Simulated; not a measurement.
# Zn3CdS4: further runs on a relaxed guess, part 2 of 3

This session takes a relaxed cell of Zn3CdS4 and sets out to compute bands, density of states and charges, tighten the relaxation and test it by its phonons.

DFT PBE, scalar-relativistic, plane waves, PAW. Earlier steps stand in the parts before.

### 3 A stricter relaxation, on the response runs' mesh and smearing

Input file input.yaml:

```yaml
crystal:
  lattice:
    - [-2.7841662, 2.7841662, 5.5440774]
    - [2.7841662, -2.7841662, 5.5440774]
    - [2.7841662, 2.7841662, -5.5440774]
  atoms:
    - { symbol: Zn, position: [0.75, 0.25, 0.5] }
    - { symbol: Zn, position: [0.5, 0.5, 0.0] }
    - { symbol: Zn, position: [0.25, 0.75, 0.5] }
    - { symbol: Cd, position: [0.0, 0.0, 0.0] }
    - { symbol: S, position: [0.86671, 0.395925, 0.0] }
    - { symbol: S, position: [0.604075, 0.604075, 0.470785] }
    - { symbol: S, position: [0.395925, 0.86671, 0.0] }
    - { symbol: S, position: [0.13329, 0.13329, 0.529215] }
basis:
  ecutwfc: 420
kpoints:
  mp_grid: { grid: [8, 8, 8] }
hamiltonian:
  xc: pbe
scf:
  occupations: { method: fixed }
output:
  forces: true
  stress: true
  eigenvalues: true
relax:
  adjacent_minimum: "off"
  f_tol: 0.001
  max_steps: 60
  cell: { stress_tol: 0.01 }
```

On the command line:

```sh
$ dft run input.yaml --threads 4 --pin off --max-ram 8192MiB --backend cpu --events-out ev --progress --plain --runs-dir out
```

Output:

```text
Warning: RAYON_NUM_THREADS=4 ignored (pool sized by the plan → 4); use --threads N
Engine: dft, x86_64-unknown-linux-gnu
Pseudopotentials: kind: paw
Pseudopotential: Zn, paw, valence charge 12, recommended cutoff 420 eV (normal), Zn.paw
Pseudopotential: Cd, paw, valence charge 20, recommended cutoff 420 eV (normal), Cd.paw
Pseudopotential: S, paw, valence charge 6, recommended cutoff 420 eV (normal), S.paw
Functional definition: PBE
  parameter kappa = 0.804
  parameter beta = 0.06672455060314922
  exchange = pbe_x(kappa = kappa, mu = beta*pi^2/3)
  correlation = pbe_c(beta = beta)
Crystal: 8 atoms, lattice volume = 171.901 Å³
Basis set: ecut = 420 eV, 3411 PW (Γ), exchange–correlation on 96×96×96 points (8 copies of the dense FFT grid, shifted against one another)
Bands: 48, of which v1, the nominal top of the filled ones, is band 40 counted from 1 (39 counted from 0)
Symmetry: 8 space group operations
Space group: I-42m (ITA 121), of the structure as read, at distance tolerance 5.6e-5 Å
k-points: 59 of 512 (time reversal used)
Non-local potential: Zn, projectors of the file, l = 0: 2, l = 1: 2, l = 2: 3, l = 3: 1
Non-local potential: Cd, projectors of the file, l = 0: 3, l = 1: 2, l = 2: 2, l = 3: 1
Non-local potential: S, projectors of the file, l = 0: 2, l = 1: 2, l = 2: 2
PAW form: soft (Blöchl's): semilocal exchange-correlation on the pseudo side does not see the compensation charge
PAW one-centre angular grid: Zn, 590 points (default); XC on 64 Gauss nodes
PAW one-centre angular grid: Cd, 590 points (default); XC on 64 Gauss nodes
PAW one-centre angular grid: S, 110 points (default); XC on 64 Gauss nodes
Initial density: superposition of atomic densities (neutral atoms: chi_scale 0, normalization atom), corrected by the library's trained network
Initial wavefunctions: pseudopotential atomic-orbital guess
Functional: x = pbe(κ = 0.804, μ = 0.2195149727645171), c = pbe(β = 0.06672455060314922)
SCF iter   1: F=—  HF=-21825.954053 eV  |F-HF|=—  |Δ(HF+E_count)|=         —  Δρ=6.53e-4  dr2=1.09e-3  ethr=1.77e-3  ⟨swp⟩=4.9  Hψ=8931  notcnv=0  defer=295
preconditioner: auto → Resta (q_TF=auto, 2.402 Å⁻¹)  ε∞=6.2  [insulator: Δε(μ)=1.674 eV  Ē_g=10.558 eV  n_scr=36 (ndim 8)  ℏωp=24.0 eV  f_vac=0.057  ε∞_Penn≈6.2]
SCF iter   2: F=—  HF=-21825.956233 eV  |F-HF|=—  |Δ(HF+E_count)|=   2.18e-3  Δρ=4.22e-4  dr2=2.86e-4  ethr=1.36e-6  ⟨swp⟩=3.2  Hψ=7093  notcnv=0  defer=352
SCF iter   3: F=—  HF=-21825.956367 eV  |F-HF|=—  |Δ(HF+E_count)|=   1.34e-4  Δρ=2.19e-4  dr2=5.74e-5  ethr=3.58e-7  ⟨swp⟩=2.0  Hψ=4643  notcnv=0  defer=349
SCF iter   4: F=—  HF=-21825.956293 eV  |F-HF|=—  |Δ(HF+E_count)|=   7.32e-5  Δρ=6.71e-5  dr2=6.54e-6  ethr=7.17e-8  ⟨swp⟩=2.0  Hψ=4264  notcnv=0  defer=255
SCF iter   5: F=—  HF=-21825.956299 eV  |F-HF|=—  |Δ(HF+E_count)|=   5.23e-6  Δρ=3.58e-5  dr2=2.49e-6  ethr=8.18e-9  ⟨swp⟩=2.1  Hψ=3298  notcnv=0  defer=257
SCF iter   6: F=—  HF=-21825.956303 eV  |F-HF|=—  |Δ(HF+E_count)|=   4.14e-6  Δρ=9.79e-6  dr2=1.64e-7  ethr=3.12e-9  ⟨swp⟩=2.0  Hψ=4795  notcnv=0  defer=273
SCF iter   7: F=-21825.956303 eV  HF=-21825.956303 eV  |F-HF|=1.34e-8  |Δ(HF+E_count)|=   2.90e-7  Δρ=4.79e-6  dr2=2.97e-8  ethr=1.25e-10  ⟨swp⟩=11.9  Hψ=14711  notcnv=0
SCF 1 converged in 7 iterations: F = -21825.956303 eV  dr2 = 2.97e-8
relax step   1: F+E_penalty+E_count = -21825.95630305 eV  Δ(F+E_penalty+E_count) = +0.000e0 eV  max|allowed force component| = 3.831e-3 eV/Å  Δτ_max = 0.0000 Å  P = +0.026 GPa  Ω = 171.901 Å³  (7 SCF iters, dr2 threshold 1.00e-7 eV, accepted)
Crystal: 8 atoms, lattice volume = 171.940 Å³
Initial density: handed on by an earlier stage of this run
Initial wavefunctions: those handed on with the density
iter 1 solved again at ethr=1.79e-9 eV; its pass at ethr=3.10e-3 eV (dr2=1.43e-6 eV) is discarded
SCF iter   1: F=—  HF=-21825.956301 eV  |F-HF|=—  |Δ(HF+E_count)|=         —  Δρ=2.94e-5  dr2=1.04e-6  ethr=1.79e-9  ⟨swp⟩=3.1  Hψ=11101  notcnv=0  defer=167
preconditioner: auto → Resta (q_TF=auto, 2.402 Å⁻¹)  ε∞=6.2  [insulator: Δε(μ)=1.680 eV  Ē_g=10.546 eV  n_scr=36 (ndim 8)  ℏωp=24.0 eV  f_vac=0.055  ε∞_Penn≈6.2]
SCF iter   2: F=—  HF=-21825.956306 eV  |F-HF|=—  |Δ(HF+E_count)|=   4.90e-6  Δρ=1.57e-5  dr2=3.84e-7  ethr=1.30e-9  ⟨swp⟩=2.3  Hψ=4448  notcnv=0  defer=167
SCF iter   3: F=—  HF=-21825.956306 eV  |F-HF|=—  |Δ(HF+E_count)|=   1.02e-7  Δρ=1.10e-5  dr2=1.18e-7  ethr=4.80e-10  ⟨swp⟩=2.0  Hψ=4258  notcnv=0  defer=167
SCF iter   4: F=—  HF=-21825.956306 eV  |F-HF|=—  |Δ(HF+E_count)|=   5.28e-8  Δρ=2.19e-6  dr2=7.49e-9  ethr=1.48e-10  ⟨swp⟩=2.0  Hψ=4252  notcnv=0  defer=167
SCF iter   5: F=-21825.956306 eV  HF=-21825.956306 eV  |F-HF|=1.18e-9  |Δ(HF+E_count)|=   7.00e-9  Δρ=8.87e-7  dr2=1.20e-9  ethr=5.57e-12  ⟨swp⟩=7.3  Hψ=12765  notcnv=0
SCF 2 converged in 5 iterations: F = -21825.956306 eV  dr2 = 1.20e-9
relax step   2: F+E_penalty+E_count = -21825.95630579 eV  Δ(F+E_penalty+E_count) = -2.737e-6 eV  max|allowed force component| = 6.739e-4 eV/Å  Δτ_max = 0.0004 Å  P = +0.012 GPa  Ω = 171.940 Å³  energy of the carried Pulay correction = -1.313e-5 eV  (5 SCF iters, dr2 threshold 4.46e-9 eV, accepted)
Crystal: 8 atoms, lattice volume = 171.974 Å³
iter 1 solved again at ethr=6.15e-10 eV; its pass at ethr=3.10e-3 eV (dr2=4.92e-7 eV) is discarded
SCF iter   1: F=—  HF=-21825.956292 eV  |F-HF|=—  |Δ(HF+E_count)|=         —  Δρ=1.46e-5  dr2=3.19e-7  ethr=6.15e-10  ⟨swp⟩=3.2  Hψ=11707  notcnv=0  defer=10
preconditioner: auto → Resta (q_TF=auto, 2.402 Å⁻¹)  ε∞=6.2  [insulator: Δε(μ)=1.679 eV  Ē_g=10.545 eV  n_scr=36 (ndim 8)  ℏωp=24.0 eV  f_vac=0.055  ε∞_Penn≈6.2]
SCF iter   2: F=—  HF=-21825.956297 eV  |F-HF|=—  |Δ(HF+E_count)|=   5.03e-6  Δρ=8.22e-6  dr2=1.24e-7  ethr=3.99e-10  ⟨swp⟩=1.3  Hψ=3191  notcnv=0  defer=10
SCF iter   3: F=—  HF=-21825.956297 eV  |F-HF|=—  |Δ(HF+E_count)|=   2.96e-8  Δρ=5.37e-6  dr2=2.89e-8  ethr=1.56e-10  ⟨swp⟩=2.0  Hψ=4326  notcnv=0  defer=10
SCF iter   4: F=—  HF=-21825.956297 eV  |F-HF|=—  |Δ(HF+E_count)|=   1.28e-8  Δρ=1.27e-6  dr2=2.46e-9  ethr=3.61e-11  ⟨swp⟩=2.0  Hψ=4258  notcnv=0  defer=10
SCF iter   5: F=-21825.956297 eV  HF=-21825.956297 eV  |F-HF|=3.46e-10  |Δ(HF+E_count)|=   2.59e-9  Δρ=3.49e-7  dr2=1.88e-10  ethr=1.06e-12  ⟨swp⟩=7.0  Hψ=12742  notcnv=0
SCF 3 converged in 5 iterations: F = -21825.956297 eV  dr2 = 1.88e-10
relax step   3: F+E_penalty+E_count = -21825.95629665 eV  Δ(F+E_penalty+E_count) = +9.131e-6 eV  max|allowed force component| = 6.918e-5 eV/Å  Δτ_max = 0.0001 Å  P = -0.001 GPa  Ω = 171.974 Å³  energy of the carried Pulay correction = -2.479e-5 eV  (5 SCF iters, dr2 threshold 8.47e-10 eV, accepted)
Initial wavefunctions: pseudopotential atomic-orbital guess (no wavefunctions were taken with the density)
iter 1 solved again at ethr=1.05e-7 eV; its pass at ethr=3.10e-3 eV (dr2=8.36e-5 eV) is discarded
SCF iter   1: F=—  HF=-21825.956391 eV  |F-HF|=—  |Δ(HF+E_count)|=         —  Δρ=1.60e-6  dr2=1.47e-9  ethr=1.05e-7  ⟨swp⟩=3.0  Hψ=16815  notcnv=0  defer=352
eigensolver tolerance schedule: the retry pair's looser diagonalisation over-reported the residual by 56790.80 of it (diagonalisation noise at an unbounded share of the residual, at the tolerance the schedule requests for it); recorded, not acted on — ethr = c·dr2/N_el stays at c = 1.0e-1
preconditioner: auto → Resta (q_TF=auto, 2.402 Å⁻¹)  ε∞=6.2  [insulator: Δε(μ)=1.679 eV  Ē_g=10.552 eV  n_scr=36 (ndim 8)  ℏωp=24.0 eV  f_vac=0.055  ε∞_Penn≈6.2]
SCF iter   2: F=—  HF=-21825.956319 eV  |F-HF|=—  |Δ(HF+E_count)|=   7.19e-5  Δρ=6.71e-7  dr2=2.18e-10  ethr=1.84e-12  ⟨swp⟩=3.1  Hψ=7334  notcnv=0  defer=308
SCF iter   3: F=—  HF=-21825.956319 eV  |F-HF|=—  |Δ(HF+E_count)|=  2.58e-10  Δρ=6.11e-7  dr2=3.24e-10  ethr=1.00e-12  ⟨swp⟩=2.0  Hψ=4264  notcnv=0  defer=308
SCF iter   4: F=—  HF=-21825.956319 eV  |F-HF|=—  |Δ(HF+E_count)|=  7.28e-12  Δρ=2.08e-7  dr2=3.90e-11  ethr=1.00e-12  ⟨swp⟩=2.0  Hψ=3415  notcnv=0  defer=308
SCF iter   5: F=-21825.956319 eV  HF=-21825.956319 eV  |F-HF|=1.46e-11  |Δ(HF+E_count)|=  3.27e-11  Δρ=3.87e-8  dr2=2.97e-12  ethr=1.00e-12  ⟨swp⟩=12.3  Hψ=17317  notcnv=0
SCF 4 converged in 5 iterations: F = -21825.956319 eV  dr2 = 2.97e-12
relax step   4: F+E_penalty+E_count = -21825.95631904 eV  Δ(F+E_penalty+E_count) = -2.238e-5 eV  max|allowed force component| = 6.916e-5 eV/Å  Δτ_max = 0.0000 Å  P = -0.001 GPa  Ω = 171.974 Å³  stress off target by 5.41e-4 GPa  SCF on the basis re-selected at this cell (its energy is not comparable with the rows above)  (5 SCF iters)
basis re-selected at this cell: Δ(F+E_penalty+E_count) = -2.238e-5 eV, ΔP = +0.000 GPa vs the last step (what re-selecting the basis moved, of the pressure what is left beyond the Pulay correction that the steps carried, after the strain that the cell walked since its last selection, with what the two solves' SCF thresholds leave and, on support functions, any second-order correction that the steps lacked; it is no measure of the basis error at this ecutwfc). This SCF's stress stands 5.41e-4 GPa from its target on what of the cell is left free (relax.cell.stress_tol is 1.00e-2 GPa) and its largest allowed force component is 6.92e-5 eV/Å (relax.f_tol is 1.00e-3 eV/Å): within both
SCF converged after 5 iterations
Free energy (F): -21825.956319 eV
Harris-Foulkes:  -21825.956319 eV  (|F-HF|=1.46e-11)
Internal energy: -21825.956319 eV  (E = F + TS)
E sigma→0 (E₀):  -21825.956319 eV
Fermi energy:    5.809641 eV
--- Per-component energies (eV) ---
  E_band       = -512.783566
  E_kinetic    = 1324.099554
  E_local      = -10272.102207  (includes V_loc(G=0)·N_el)
  E_nonlocal   = 1991.350044
  E_hartree    = 4462.112994
  E_xc         = -975.577423
  E_vxc        = -725.740559  (∫ρ·V_xc dr)
  E_paw        = -11970.614518  (= ΣΔE_a)
  E_vpaw       = -1754.615370  (= ΣTr[D̂ρ^β])
  E_aug_tail   = -0.001059  (compensation charges beyond the density's cutoff)
  E_ewald      = -6385.223703
  E_smearing   = -0.000000  (= −TS)
  E_closure    = -0.000000  (closes the sum)
  Σ components = -21825.956319   (vs F -21825.956319, Δ=0.00e0)
--- Forces (eV/Å), atoms counted from 1 ---
  atom   1  Zn    -0.00000000    -0.00000000    -0.00000000
  atom   2  Zn    -0.00000000     0.00000000    -0.00000000
  atom   3  Zn    -0.00000000     0.00000000    -0.00000000
  atom   4  Cd    -0.00000000    -0.00000000    -0.00000000
  atom   5  S     -0.00004575     0.00004575    -0.00006916
  atom   6  S      0.00004575     0.00004575     0.00006916
  atom   7  S      0.00004575    -0.00004575    -0.00006916
  atom   8  S     -0.00004575    -0.00004575     0.00006916
  max |Σ_I F_I| component: 2.37e-17 eV/Å
--- Stress (GPa, compression-positive) ---
       -0.000482       0.000000       0.000000
        0.000000      -0.000482       0.000000
        0.000000      -0.000000      -0.000541
  P = ⅓ Tr σ = -0.0005 GPa (-0.005 kbar)
--- Band table (eV; the first three rows and the last of 59) ---
  k-point 0: bands = ["-95.5169", "-56.5893", "-56.5893", "-56.5881", "-6.9563", "-5.9444", "-5.9375", "-5.9375", "-1.5835", "-1.5580", "-1.5580", "-1.5476", "-1.5369", "-0.3038", "-0.3002", "-0.3002", "-0.2225", "-0.1624", "-0.1135", "-0.1135", "-0.1001", "0.0242", "0.0456", "0.0502", "0.1003", "0.2210", "0.3370", "0.3370", "1.2621", "1.2690", "2.0285", "3.2577", "3.2641", "3.2641", "3.4043", "3.8150", "3.8150", "5.7697", "5.8096", "5.8096", "7.4883", "9.3135", "9.8335", "11.4469", "11.4469", "11.5216", "11.6557", "12.2197"]
  k-point 1: bands = ["-95.5169", "-56.5893", "-56.5893", "-56.5881", "-6.8909", "-5.9795", "-5.9754", "-5.9416", "-1.5866", "-1.5738", "-1.5584", "-1.5381", "-1.5292", "-0.3152", "-0.3004", "-0.2968", "-0.1932", "-0.1804", "-0.1378", "-0.1165", "-0.0833", "0.0365", "0.0477", "0.0538", "0.0893", "0.2530", "0.2791", "0.3063", "1.2585", "1.3003", "1.9450", "3.1032", "3.1642", "3.3851", "3.7802", "3.8983", "4.0310", "5.0718", "5.5851", "5.7663", "8.1483", "9.5735", "10.2572", "11.1198", "11.1833", "11.6145", "11.7025", "12.0994"]
  k-point 2: bands = ["-95.5169", "-56.5893", "-56.5893", "-56.5881", "-6.7120", "-6.0773", "-6.0528", "-5.9642", "-1.6196", "-1.5715", "-1.5573", "-1.5185", "-1.5135", "-0.3181", "-0.2993", "-0.2923", "-0.2249", "-0.1808", "-0.1670", "-0.0734", "-0.0429", "0.0404", "0.0495", "0.0668", "0.0706", "0.2115", "0.2508", "0.2982", "1.1719", "1.1746", "1.7176", "2.9477", "3.5387", "3.7172", "3.9481", "4.1109", "4.4723", "4.5480", "5.0444", "5.6247", "9.0871", "9.8934", "10.4127", "10.4733", "11.3388", "11.8012", "11.8620", "11.9742"]
  k-point 58: bands = ["-95.5169", "-56.5893", "-56.5893", "-56.5881", "-6.5703", "-6.3935", "-5.9388", "-5.9388", "-1.6775", "-1.5681", "-1.5665", "-1.5665", "-1.5269", "-0.3399", "-0.2953", "-0.2686", "-0.2686", "-0.2363", "-0.1455", "-0.1455", "-0.1330", "-0.1156", "0.0205", "0.0894", "0.1042", "0.1129", "0.2023", "0.2023", "1.2885", "1.6815", "3.2363", "3.3192", "3.7466", "3.7657", "3.7657", "3.9224", "4.5044", "4.5044", "4.8651", "4.8651", "9.3457", "9.3457", "9.5362", "9.8683", "10.1111", "10.2822", "10.4837", "10.5030"]
--- Relaxed structure (3 steps of the walk, 3 accepted, 1 SCFs on fresh bases) ---
  F+E_penalty+E_count = -21825.95631904 eV   max|allowed force component| = 6.916e-5 eV/Å   (the final SCF, on the basis selected at the relaxed cell)
  cell:  # Å, volume = 171.9743 Å³
    - [-2.7838504373310182, 2.7838504373310182, 5.547686187953587]
    - [2.7838504373310182, -2.7838504373310182, 5.547686187953587]
    - [2.7838504373310182, 2.7838504373310182, -5.547686187953587]
  atoms:
    - { symbol: Zn, position: [0.7500000000000001, 0.24999999999999997, 0.5000000000000001] }
    - { symbol: Zn, position: [0.5, 0.5, 3.042321781128616e-22] }
    - { symbol: Zn, position: [0.24999999999999997, 0.7500000000000001, 0.5000000000000001] }
    - { symbol: Cd, position: [1.3309971971401935e-24, 9.140275315358926e-22, 3.042321781129636e-22] }
    - { symbol: S, position: [0.8667222288031199, 0.39583820871548203, 0.0] }
    - { symbol: S, position: [0.6041617912845179, 0.6041617912845179, 0.47088402008763786] }
    - { symbol: S, position: [0.39583820871548203, 0.8667222288031199, 0.0] }
    - { symbol: S, position: [0.13327777119688, 0.13327777119688, 0.529115979912362] }
```

Run time: 32 s. Hardware: 4 threads of Intel Xeon Platinum 8375C at 2.90GHz (Ice Lake), shared host; peak memory 0.81 GiB.

Step by step:

```
step  E - E(step 1) (eV/cell)  largest force component (eV/Å)  pressure (GPa)  volume (Å³)
   1                   0.0000                          0.0038            0.03       171.90
   2                   0.0000                          0.0007            0.01       171.94
   3                   0.0000                          0.0001            0.00       171.97
   4                   0.0000                          0.0001            0.00       171.97
```

Step 1 is the start. Step 4 repeats the geometry before it on a plane-wave basis chosen anew for that cell, so its energy need not be comparable with the rows above.

Lengths and angles in the start's conventional setting:

|  | before | after | change |
| --- | --- | --- | --- |
| a (Å) | 5.568 | 5.568 | 0.0 % |
| b (Å) | 5.568 | 5.568 | 0.0 % |
| c (Å) | 11.088 | 11.095 | +0.1 % |
| volume (Å³/atom) | 21.49 | 21.50 | 0.0 % |
| shortest distance (Å) | 2.357 | 2.358 | 0.0 % |
| space group (0.01 Å) | I-42m | I-42m | same |

Forces and stress were held to the start's 8 operations: a distortion of lower symmetry was not tested.

(Part 2 of 3 ends here.)
